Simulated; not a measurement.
# MnPtSe3: a trial structure relaxed

Aim: relax MnPtSe3 from this start, cubic perovskite type (Pm-3m, No. 221), and see where it ends.

Method: DFT PBE, scalar-relativistic, plane waves, PAW.

**1. The structure to begin with**

Symmetry: Pm-3m, No. 221, cubic system. The conventional cell has a = 4.658 Å, b = 4.658 Å, c = 4.658 Å, α = 90.00°, β = 90.00°, γ = 90.00°. Mn (site symmetry m-3m) has 12 Se at 3.29 Å in its first shell of neighbours. Around Pt (site symmetry m-3m) lie 6 Se at 2.33 Å. 

As a file:

```
CELL_PARAMETERS angstrom
4.65789 0.00000 0.00000
0.00000 4.65789 0.00000
0.00000 0.00000 4.65789
ATOMIC_POSITIONS crystal
Mn 0.00000 0.00000 0.00000
Pt 0.50000 0.50000 0.50000
Se 0.00000 0.50000 0.50000
Se 0.50000 0.00000 0.50000
Se 0.50000 0.50000 0.00000
```

**2. Quick check of gap, pressure and forces**

Contents of input.yaml:

```yaml
crystal:
  lattice:
    - [4.657887706, 0.0, 0.0]
    - [0.0, 4.657887706, 0.0]
    - [0.0, 0.0, 4.657887706]
  atoms:
    - { symbol: Mn, position: [0.0, 0.0, 0.0], spin: 4.0 }
    - { symbol: Pt, position: [0.5, 0.5, 0.5] }
    - { symbol: Se, position: [0.0, 0.5, 0.5] }
    - { symbol: Se, position: [0.5, 0.0, 0.5] }
    - { symbol: Se, position: [0.5, 0.5, 0.0] }
basis:
  ecutwfc: 420
kpoints:
  mp_grid: { grid: [4, 4, 4] }
hamiltonian:
  xc: pbe
scf:
  occupations: { method: gaussian, width: 0.1 }
  lower_state_search: "off"
output:
  forces: true
  stress: true
  eigenvalues: true
  populations: true
magnetization:
  spin_polarized: true
```

Started as:

```
dft run input.yaml --threads 1 --pin off --max-ram 2560MiB --backend cpu --events-out ev --progress --plain --runs-dir out
```

Output (excerpt; [...] marks lines left out):

```text
Warning: RAYON_NUM_THREADS=1 ignored (pool sized by the plan → 1); use --threads N
[...]
Pseudopotentials: kind: paw
Pseudopotential: Mn, paw, valence charge 15, recommended cutoff 420 eV (normal), Mn.paw
Pseudopotential: Pt, paw, valence charge 18, recommended cutoff 420 eV (normal), Pt.paw
Pseudopotential: Se, paw, valence charge 16, recommended cutoff 420 eV (normal), Se.paw
Functional definition: PBE
[...]
Crystal: 5 atoms, lattice volume = 101.057 Å³
Basis set: ecut = 420 eV, 1935 PW (Γ), exchange–correlation on 64×64×64 points (8 copies of the dense FFT grid, shifted against one another)
Bands: 51, of which v1, the nominal top of the filled ones, is band 41 counted from 1 (40 counted from 0)
[...]
  atom   1  Mn    -0.00000000     0.00000000    -0.00000000
  atom   2  Pt     0.00000000    -0.00000000     0.00000000
  atom   3  Se     0.00000000     0.00000000     0.00000000
  atom   4  Se     0.00000000    -0.00000000     0.00000000
  atom   5  Se     0.00000000     0.00000000     0.00000000
[...]
--- Stress (GPa, compression-positive) ---
       21.697891       0.000000       0.000000
        0.000000      21.697891       0.000000
        0.000000       0.000000      21.697891
  P = ⅓ Tr σ = 21.6979 GPa (216.979 kbar)
--- Band table (eV; the first three rows and the last of 20) ---
[...]
--- Löwdin populations: 5 sites ---
  site symbol       q [e]    m [muB]
     0     Mn     14.0318     4.6703
     1     Pt     17.4821    -0.1048
     2     Se     16.3614    -0.1523
     3     Se     16.3614    -0.1523
     4     Se     16.3614    -0.1523
  spilling = 0.004962 (of n_electrons = 81.000000)
```

Wall time 11 s (1 thread of Arm Neoverse V1, shared host); peak memory 0.41 GiB.

Per atom:

```tsv
atom	moment in the atom's sphere (μB)	Löwdin electrons
Mn1	4.57	14.03
Pt2	-0.11	17.48
Se3	-0.08	16.36
Se4	-0.08	16.36
Se5	-0.08	16.36
```

The Löwdin counts miss 0.40 of the 81 electrons, which the atomic orbitals do not span, so they are no charges.

The probe gives pressure 21.7 GPa, largest force 0.00 eV/Å, gap on this mesh none (metal). With stress or forces this large, a rough relaxation on a coarse mesh goes ahead of the careful one.

**3. A loose first relaxation**

Edit input.yaml of step 2 so:

```diff
@@ -6,4 +6,4 @@
   atoms:
-    - { symbol: Mn, position: [0.0, 0.0, 0.0], spin: 4.0 }
-    - { symbol: Pt, position: [0.5, 0.5, 0.5] }
+    - { symbol: Mn, position: [0.0, 0.0, 0.0], spin: 5.02 }
+    - { symbol: Pt, position: [0.5, 0.5, 0.5], spin: -0.12 }
     - { symbol: Se, position: [0.0, 0.5, 0.5] }
@@ -27 +27,6 @@
   spin_polarized: true
+relax:
+  adjacent_minimum: "off"
+  f_tol: 0.04
+  max_steps: 70
+  cell: { stress_tol: 0.4 }
```

Started as:

```
dft run input.yaml --threads 1 --pin off --max-ram 2560MiB --backend cpu --events-out ev --progress --plain --runs-dir out
```

Output:

```text
Warning: RAYON_NUM_THREADS=1 ignored (pool sized by the plan → 1); use --threads N
Engine: dft, aarch64-unknown-linux-gnu
Pseudopotentials: kind: paw
Pseudopotential: Mn, paw, valence charge 15, recommended cutoff 420 eV (normal), Mn.paw
Pseudopotential: Pt, paw, valence charge 18, recommended cutoff 420 eV (normal), Pt.paw
Pseudopotential: Se, paw, valence charge 16, recommended cutoff 420 eV (normal), Se.paw
Functional definition: PBE
  parameter kappa = 0.804
  parameter beta = 0.06672455060314922
  exchange = pbe_x(kappa = kappa, mu = beta*pi^2/3)
  correlation = pbe_c(beta = beta)
Crystal: 5 atoms, lattice volume = 101.057 Å³
Basis set: ecut = 420 eV, 1935 PW (Γ), exchange–correlation on 64×64×64 points (8 copies of the dense FFT grid, shifted against one another)
Bands: 52, of which v1, the nominal top of the filled ones, is band 41 counted from 1 (40 counted from 0)
Symmetry: 48 space group operations
Space group: Pm-3m (ITA 221), of the structure as read, at distance tolerance 4.7e-5 Å
Magnetic group: BNS 221.92 (UNI 1594), of the structure as read, at distance tolerance 4.7e-5 Å
k-points: 10 of 64
Non-local potential: Mn, projectors of the file, l = 0: 3, l = 1: 2, l = 2: 3, l = 3: 1
Non-local potential: Pt, projectors of the file, l = 0: 3, l = 1: 2, l = 2: 2, l = 3: 1
Non-local potential: Se, projectors of the file, l = 0: 2, l = 1: 2, l = 2: 3, l = 3: 1
PAW form: soft (Blöchl's): semilocal exchange-correlation on the pseudo side does not see the compensation charge
PAW one-centre angular grid: Mn, 590 points (default); XC on 64 Gauss nodes
PAW one-centre angular grid: Pt, 590 points (default); XC on 64 Gauss nodes
PAW one-centre angular grid: Se, 590 points (default); XC on 64 Gauss nodes
Initial density: superposition of atomic densities (chi_scale 0.1, normalization cell, long waves kept (reshape's long-wave potential 0.02 eV rms))
Starting moments: Σ|m| = 5.14 μB on 2 of 5 sites
Initial wavefunctions: pseudopotential atomic-orbital guess
Functional: x = pbe(κ = 0.804, μ = 0.2195149727645171), c = pbe(β = 0.06672455060314922)
SCF iter   1: F=—  HF=-32843.472930 eV  |F-HF|=—  |Δ(HF+E_count)|=         —  Δρ=3.76e-1 (↑9.12e-2 ↓3.76e-1)  dr2=3.05e2  dr2_m=2.56e1  M=0.522 μB ∫|m|=0.605 μB  β_m=0.30  ethr=3.10e-3  ⟨swp⟩=5.8  Hψ=3508  notcnv=0  defer=5
preconditioner: auto → Kerker (q_TF=auto, 2.630 Å⁻¹)  [metal: Δε(μ)=0.038 eV  Ē_g=9.962 eV  σ=0.100 eV  W_gap=0.21  n_scr=26 (ndim 8)  ℏωp=21.9 eV  f_vac=0.000  D(μ)=6.76/eV (n_scr^D=80)]
spin=Collinear: Kerker preconditioning applied to the charge; magnetization (m = ρ↑ − ρ↓) channel mixes plain (no charge-response kernel on spin).
SCF iter   2: F=—  HF=-32831.903416 eV  |F-HF|=—  |Δ(HF+E_count)|=    1.16e1  Δρ=1.81e-1 (↑1.81e-1 ↓8.92e-2)  dr2=7.26e1  dr2_m=2.15e0  M=3.094 μB ∫|m|=3.220 μB  β_m=0.30  ethr=3.10e-3  ⟨swp⟩=4.2  Hψ=2651  notcnv=0  defer=90
SCF iter   3: F=—  HF=-32824.981229 eV  |F-HF|=—  |Δ(HF+E_count)|=    6.92e0  Δρ=5.71e-2 (↑2.66e-2 ↓5.71e-2)  dr2=1.34e0  dr2_m=1.30e0  M=4.144 μB ∫|m|=4.712 μB  β_m=1.00  ethr=3.10e-3  ⟨swp⟩=4.0  Hψ=2360  notcnv=0  defer=87
SCF iter   4: F=—  HF=-32824.770183 eV  |F-HF|=—  |Δ(HF+E_count)|=   2.11e-1  Δρ=1.71e-2 (↑8.65e-3 ↓1.71e-2)  dr2=2.75e-1  dr2_m=4.62e-2  M=4.165 μB ∫|m|=5.007 μB  β_m=1.00  ethr=1.65e-3  ⟨swp⟩=2.9  Hψ=1795  notcnv=0  defer=86
SCF iter   5: F=—  HF=-32824.997121 eV  |F-HF|=—  |Δ(HF+E_count)|=   2.27e-1  Δρ=7.95e-3 (↑7.95e-3 ↓3.95e-3)  dr2=1.56e-1  dr2_m=6.63e-3  M=4.149 μB ∫|m|=4.960 μB  β_m=0.30  ethr=3.39e-4  ⟨swp⟩=2.6  Hψ=1815  notcnv=0  defer=86
Mixer restart at iter 5: flushing history
spin-set hold released at iteration 5 (site moments contracting): the magnetisation degrees of freedom join the quasi-Newton model from the next iteration; the mixer history was flushed
SCF iter   6: F=—  HF=-32825.148603 eV  |F-HF|=—  |Δ(HF+E_count)|=   1.51e-1  Δρ=5.83e-3 (↑3.28e-3 ↓5.83e-3)  dr2=2.14e-2  dr2_m=1.40e-2  M=4.147 μB ∫|m|=5.127 μB  β_m=0.57  ethr=1.93e-4  ⟨swp⟩=2.4  Hψ=1515  notcnv=0  defer=86
SCF iter   7: F=—  HF=-32825.303807 eV  |F-HF|=—  |Δ(HF+E_count)|=   1.55e-1  Δρ=3.96e-3 (↑3.96e-3 ↓2.72e-3)  dr2=6.52e-3  dr2_m=8.69e-3  M=4.152 μB ∫|m|=5.157 μB  β_m=0.78  ethr=2.65e-5  ⟨swp⟩=2.0  Hψ=1979  notcnv=0  defer=86
SCF iter   8: F=—  HF=-32825.333318 eV  |F-HF|=—  |Δ(HF+E_count)|=   2.95e-2  Δρ=8.23e-4 (↑4.25e-4 ↓8.23e-4)  dr2=2.66e-3  dr2_m=9.34e-5  M=4.140 μB ∫|m|=5.237 μB  β_m=0.80  ethr=8.05e-6  ⟨swp⟩=2.0  Hψ=1844  notcnv=0  defer=86
SCF iter   9: F=—  HF=-32825.333395 eV  |F-HF|=—  |Δ(HF+E_count)|=   7.74e-5  Δρ=2.92e-4 (↑2.92e-4 ↓2.50e-4)  dr2=3.40e-4  dr2_m=2.07e-6  M=4.139 μB ∫|m|=5.223 μB  β_m=0.83  ethr=3.28e-6  ⟨swp⟩=2.5  Hψ=1613  notcnv=0  defer=86
SCF iter  10: F=—  HF=-32825.333397 eV  |F-HF|=—  |Δ(HF+E_count)|=   2.50e-6  Δρ=1.32e-4 (↑1.32e-4 ↓1.22e-4)  dr2=9.41e-5  dr2_m=5.67e-7  M=4.137 μB ∫|m|=5.224 μB  β_m=0.91  ethr=4.20e-7  ⟨swp⟩=2.0  Hψ=1660  notcnv=0  defer=84
SCF iter  11: F=—  HF=-32825.333444 eV  |F-HF|=—  |Δ(HF+E_count)|=   4.67e-5  Δρ=5.51e-5 (↑5.51e-5 ↓3.77e-5)  dr2=1.17e-5  dr2_m=3.65e-7  M=4.137 μB ∫|m|=5.225 μB  β_m=0.96  ethr=1.16e-7  ⟨swp⟩=2.7  Hψ=1821  notcnv=0  defer=84
SCF iter  12: F=—  HF=-32825.333447 eV  |F-HF|=—  |Δ(HF+E_count)|=   2.56e-6  Δρ=1.20e-5 (↑1.20e-5 ↓1.18e-5)  dr2=7.00e-7  dr2_m=1.03e-8  M=4.137 μB ∫|m|=5.225 μB  β_m=0.87  ethr=1.44e-8  ⟨swp⟩=2.1  Hψ=1250  notcnv=0  defer=84
SCF iter  13: F=—  HF=-32825.333447 eV  |F-HF|=—  |Δ(HF+E_count)|=   3.94e-9  Δρ=6.96e-6 (↑6.96e-6 ↓4.81e-6)  dr2=1.72e-7  dr2_m=8.00e-9  M=4.137 μB ∫|m|=5.224 μB  β_m=0.90  ethr=8.64e-10  ⟨swp⟩=2.0  Hψ=1646  notcnv=0  defer=84
SCF iter  14: F=—  HF=-32825.333447 eV  |F-HF|=—  |Δ(HF+E_count)|=   5.90e-8  Δρ=6.24e-6 (↑6.24e-6 ↓6.24e-6)  dr2=1.91e-7  dr2_m=2.44e-9  M=4.137 μB ∫|m|=5.224 μB  β_m=0.95  ethr=1.23e-10  ⟨swp⟩=10.3  Hψ=4262  notcnv=0
SCF iter  15: F=-32825.333447 eV  HF=-32825.333447 eV  |F-HF|=2.10e-9  |Δ(HF+E_count)|=   1.26e-8  Δρ=1.15e-6 (↑1.15e-6 ↓7.91e-7)  dr2=2.69e-9  dr2_m=5.76e-11  M=4.137 μB ∫|m|=5.224 μB  ethr=1.23e-10  ⟨swp⟩=2.2  Hψ=2930  notcnv=0
SCF 1 converged in 15 iterations: F = -32825.333447 eV  dr2 = 2.69e-9
relax step   1: F+E_penalty+E_count = -32825.33344675 eV  Δ(F+E_penalty+E_count) = +0.000e0 eV  max|allowed force component| = 6.732e-29 eV/Å  Δτ_max = 0.0000 Å  P = +21.698 GPa  Ω = 101.057 Å³  (15 SCF iters, dr2 threshold 1.00e-7 eV, accepted)
[... 23 lines left out ...]
relax step   2: F+E_penalty+E_count = -32826.48620455 eV  Δ(F+E_penalty+E_count) = -1.153e0 eV  max|allowed force component| = 1.187e-29 eV/Å  Δτ_max = 0.0000 Å  P = +4.287 GPa  Ω = 116.569 Å³  energy of the carried Pulay correction = -3.309e-3 eV  (12 SCF iters, dr2 threshold 5.00e-7 eV, accepted)
[... 15 lines left out ...]
relax step   3: F+E_penalty+E_count = -32826.56092453 eV  Δ(F+E_penalty+E_count) = -7.472e-2 eV  max|allowed force component| = 4.052e-29 eV/Å  Δτ_max = 0.0000 Å  P = +1.119 GPa  Ω = 121.141 Å³  energy of the carried Pulay correction = -4.197e-3 eV  (9 SCF iters, dr2 threshold 5.00e-7 eV, accepted)
[... 14 lines left out ...]
relax step   4: F+E_penalty+E_count = -32826.56697403 eV  Δ(F+E_penalty+E_count) = -6.049e-3 eV  max|allowed force component| = 5.412e-29 eV/Å  Δτ_max = 0.0000 Å  P = +0.093 GPa  Ω = 122.843 Å³  energy of the carried Pulay correction = -4.519e-3 eV  (8 SCF iters, dr2 threshold 5.00e-7 eV, accepted)
[... 15 lines left out ...]
relax step   5: F+E_penalty+E_count = -32826.57231557 eV  Δ(F+E_penalty+E_count) = -5.342e-3 eV  max|allowed force component| = 2.115e-29 eV/Å  Δτ_max = 0.0000 Å  P = +0.156 GPa  Ω = 122.843 Å³  stress off target by 1.56e-1 GPa  SCF on the basis re-selected at this cell (its energy is not comparable with the rows above)  (9 SCF iters)
basis re-selected at this cell: Δ(F+E_penalty+E_count) = -5.342e-3 eV, ΔP = +0.062 GPa vs the last step (what re-selecting the basis moved, of the pressure what is left beyond the Pulay correction that the steps carried, after the strain that the cell walked since its last selection, with what the two solves' SCF thresholds leave and, on support functions, any second-order correction that the steps lacked; it is no measure of the basis error at this ecutwfc). The dense FFT grid was sized anew with the basis: this SCF ran on 36×36×36 points, the steps before it on 32×32×32, so part of this shift can come from that change (see relax.cell in the input reference). This SCF's stress stands 1.56e-1 GPa from its target on what of the cell is left free (relax.cell.stress_tol is 4.00e-1 GPa) and its largest allowed force component is 2.12e-29 eV/Å (relax.f_tol is 4.00e-2 eV/Å): within both
SCF converged after 9 iterations
Magnetization: 4.0949 μB (42.5475 up, 38.4525 down)
Absolute magnetization: 5.5507 μB (∫|ρ↑−ρ↓|, with the PAW one-centre terms)
Spin contamination: 0.7854 ħ² per cell (⟨S²⟩ above its minimum at these occupations)
Per-site moments (μB) at R_I (Å): [(4.732472829375985, 1.4499684256784173), (-0.13731570361616072, 1.0252825063035913), (-0.11509305988559139, 1.0252825063035917), (-0.11509305988559125, 1.0252825063035913), (-0.11509305988559125, 1.0252825063035917)]
Free energy (F): -32826.572316 eV
Harris-Foulkes:  -32826.572316 eV  (|F-HF|=5.53e-10)
Internal energy: -32826.547129 eV  (E = F + TS)
E sigma→0 (E₀):  -32826.559722 eV
Entropy (-TS):   -0.025186 eV (-5.037 meV/atom)
Fermi energy:    8.835779 eV
--- Per-component energies (eV) ---
  E_band       = -1829.877504
  E_kinetic    = 1287.823421
  E_local      = -12524.312615  (includes V_loc(G=0)·N_el)
  E_nonlocal   = -1328.082185
  E_hartree    = 5708.980480
  E_xc         = -680.600535
  E_vxc        = -732.766948  (∫ρ·V_xc dr)
  E_paw        = -16500.168668  (= ΣΔE_a)
  E_vpaw       = 49.499889  (= ΣTr[D̂ρ^β])
  E_aug_tail   = -0.001693  (compensation charges beyond the density's cutoff)
  E_ewald      = -8790.185335
  E_smearing   = -0.025186  (= −TS)
  E_closure    = 0.000000  (closes the sum)
  Σ components = -32826.572316   (vs F -32826.572316, Δ=0.00e0)
--- Forces (eV/Å), atoms counted from 1 ---
  atom   1  Mn     0.00000000     0.00000000    -0.00000000
  atom   2  Pt    -0.00000000    -0.00000000     0.00000000
  atom   3  Se     0.00000000    -0.00000000     0.00000000
  atom   4  Se     0.00000000     0.00000000     0.00000000
  atom   5  Se    -0.00000000     0.00000000    -0.00000000
  max |Σ_I F_I| component: 2.04e-29 eV/Å
--- Stress (GPa, compression-positive) ---
        0.155673      -0.000000       0.000000
       -0.000000       0.155673      -0.000000
        0.000000      -0.000000       0.155673
  P = ⅓ Tr σ = 0.1557 GPa (1.557 kbar)
--- Band table (eV; the first three rows and the last of 20) ---
  k-point 0 ↑: bands = ["-89.4276", "-73.4589", "-43.6914", "-43.6914", "-43.6914", "-42.2073", "-42.2073", "-42.2073", "-38.6550", "-38.6542", "-38.6542", "-38.6157", "-38.6157", "-38.6157", "-38.6130", "-38.6130", "-38.6130", "-38.5199", "-38.5199", "-38.5199", "-38.5199", "-38.5199", "-38.5187", "-4.9267", "-3.3473", "-3.3473", "4.8008", "4.8008", "4.8008", "5.4941", "5.4941", "5.4941", "5.5234", "5.5234", "5.8713", "5.8713", "5.8713", "6.9914", "6.9914", "7.8092", "8.0840", "8.0840", "8.0840", "8.5518", "8.5518", "8.5518", "11.0160", "14.7854", "14.7854", "15.5758", "15.5758", "15.5758"]
[... 3 lines left out ...]
--- Relaxed structure (4 steps of the walk, 4 accepted, 1 SCFs on fresh bases) ---
  F+E_penalty+E_count = -32826.57231557 eV   max|allowed force component| = 2.115e-29 eV/Å   (the final SCF, on the basis selected at the relaxed cell)
  cell:  # Å, volume = 122.8425 Å³
    - [4.971066697229535, 2.5979992478973653e-34, 0.0]
    - [2.5979992478973653e-34, 4.971066697229534, -5.7777898331617076e-34]
    - [2.5679065925163148e-34, -4.49383653690355e-34, 4.971066697229535]
  atoms:
    - { symbol: Mn, position: [5.625011508569227e-35, 3.5533189084675273e-37, 8.614106444978898e-37] }
    - { symbol: Pt, position: [0.5, 0.49999999999999994, 0.5] }
    - { symbol: Se, position: [-4.4793353511125024e-36, 0.49999999999999994, 0.5] }
    - { symbol: Se, position: [0.5, 2.024315014556802e-36, 0.5] }
    - { symbol: Se, position: [0.5, 0.49999999999999994, 4.3070532223203275e-37] }
--- Löwdin populations: 5 sites ---
  site symbol       q [e]    m [muB]
     0     Mn     13.9842     4.8229
     1     Pt     17.5307    -0.1268
     2     Se     16.3867    -0.2091
     3     Se     16.3867    -0.2091
     4     Se     16.3867    -0.2091
  spilling = 0.004011 (of n_electrons = 81.000000)
```

Wall time 48 s (1 thread of Arm Neoverse V1, shared host); peak memory 0.48 GiB.

Step by step:

| step | energy from step 1 (eV/cell) | largest force component (eV/Å) | pressure (GPa) | volume (Å³) |
| --- | --- | --- | --- | --- |
| 1 | 0.0000 | 0.0000 | 21.70 | 101.06 |
| 2 | -1.1528 | 0.0000 | 4.29 | 116.57 |
| 3 | -1.2275 | 0.0000 | 1.12 | 121.14 |
| 4 | -1.2335 | 0.0000 | 0.09 | 122.84 |
| 5 | -1.2389 | 0.0000 | 0.16 | 122.84 |

Step 1 is the start. Step 5 repeats the geometry before it on a plane-wave basis chosen anew for that cell, so its energy need not be comparable with the rows above.

|  | before | after | change |
| --- | --- | --- | --- |
| a (Å) | 4.658 | 4.971 | +6.7 % |
| b (Å) | 4.658 | 4.971 | +6.7 % |
| c (Å) | 4.658 | 4.971 | +6.7 % |
| volume (Å³/atom) | 20.21 | 24.57 | +21.6 % |
| shortest distance (Å) | 2.329 | 2.486 | +6.7 % |
| space group (0.01 Å) | Pm-3m | Pm-3m | same |

The run keeps the 48 symmetry operations of the start, so it could not have lowered the symmetry.

By site:

```tsv
atom	moment in the atom's sphere (μB)	Löwdin electrons
Mn1	4.73	13.98
Pt2	-0.14	17.53
Se3	-0.12	16.39
Se4	-0.12	16.39
Se5	-0.12	16.39
```

The Löwdin counts miss 0.32 of the 81 electrons, which the atomic orbitals do not span, so they are no charges.

(Continued in part 2 of 3.)
